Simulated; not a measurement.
**BiTeBr: a line through an energy map**

Program: an electronic-structure code. Level of theory: DFT LDA, scalar-relativistic, plane waves, PAW. These are calculated values, not measurements.

## Step 1: The starting structure

It takes space group P3m1 (No. 156, trigonal). The conventional cell has a = 4.228 Å, b = 4.228 Å, c = 6.325 Å, α = 90.00°, β = 90.00°, γ = 120.00°. Around Bi (site symmetry 3m) lie 3 Te at 2.99 Å and 3 Br at 3.07 Å. Te (site symmetry 3m) has 3 Bi at 2.99 Å as nearest neighbours. Around Br (site symmetry 3m) lie 3 Bi at 3.07 Å.

Coordinates:

```cif
data_structure
_symmetry_space_group_name_H-M 'P3m1'
_symmetry_Int_Tables_number 156
_cell_length_a 4.2282
_cell_length_b 4.2282
_cell_length_c 6.3249
_cell_angle_alpha 90.000
_cell_angle_beta 90.000
_cell_angle_gamma 120.000
_cell_volume 97.93
loop_
_atom_site_label
_atom_site_type_symbol
_atom_site_symmetry_multiplicity
_atom_site_Wyckoff_symbol
_atom_site_fract_x
_atom_site_fract_y
_atom_site_fract_z
_atom_site_occupancy
Bi1 Bi 1 a 0.00000 0.00000 0.00642 1
Te1 Te 1 b 0.33333 0.66667 0.28024 1
Br1 Br 1 c 0.66667 0.33333 0.71334 1
```

It goes back to a database entry, which need not be the stable form.

This cell was relaxed beforehand with the same method: volume 32.64 Å³/atom, gap on the mesh 0.92 eV.

## Step 2: What is varied

The energy is mapped over the lattice constants a and c of the conventional cell.

The axes are (1) lattice constant a (and b): 7 values from 4.017 to 4.440 Å; (2) lattice constant c: 7 values from 5.566 to 7.084 Å.

Nothing else is relaxed (fractional coordinates fixed). Energies count from the relaxed crystal. Points are written as (first, second).

## Step 3: Grid point (4.158 Å, 5.566 Å)

input.yaml

```yaml
crystal:
  lattice:
    - [4.1577, 0.0, 0.0]
    - [-2.07885, 3.6006738213, 0.0]
    - [0.0, 0.0, 5.566]
  atoms:
    - { symbol: Bi, position: [0.0, 0.0, 0.0064226183] }
    - { symbol: Te, position: [0.3333333333, 0.6666666667, 0.2802389183] }
    - { symbol: Br, position: [0.6666666667, 0.3333333333, 0.7133384634] }
basis:
  ecutwfc: 420
kpoints:
  mp_grid: { grid: [9, 9, 4] }
hamiltonian:
  xc: lda
scf:
  occupations: { method: gaussian, width: 0.05 }
output:
  forces: true
  stress: true
  eigenvalues: true
```

Launch:

```
dft run input.yaml --threads 1 --pin off --max-ram 2048MiB --backend cpu --events-out ev --progress --plain --runs-dir out
```

**Question.** How long does this run take on 1 thread of AMD EPYC 7R13 (Zen 3), shared host, and how much memory does it need?

About 5.3 s, with a peak of 0.41 GiB.
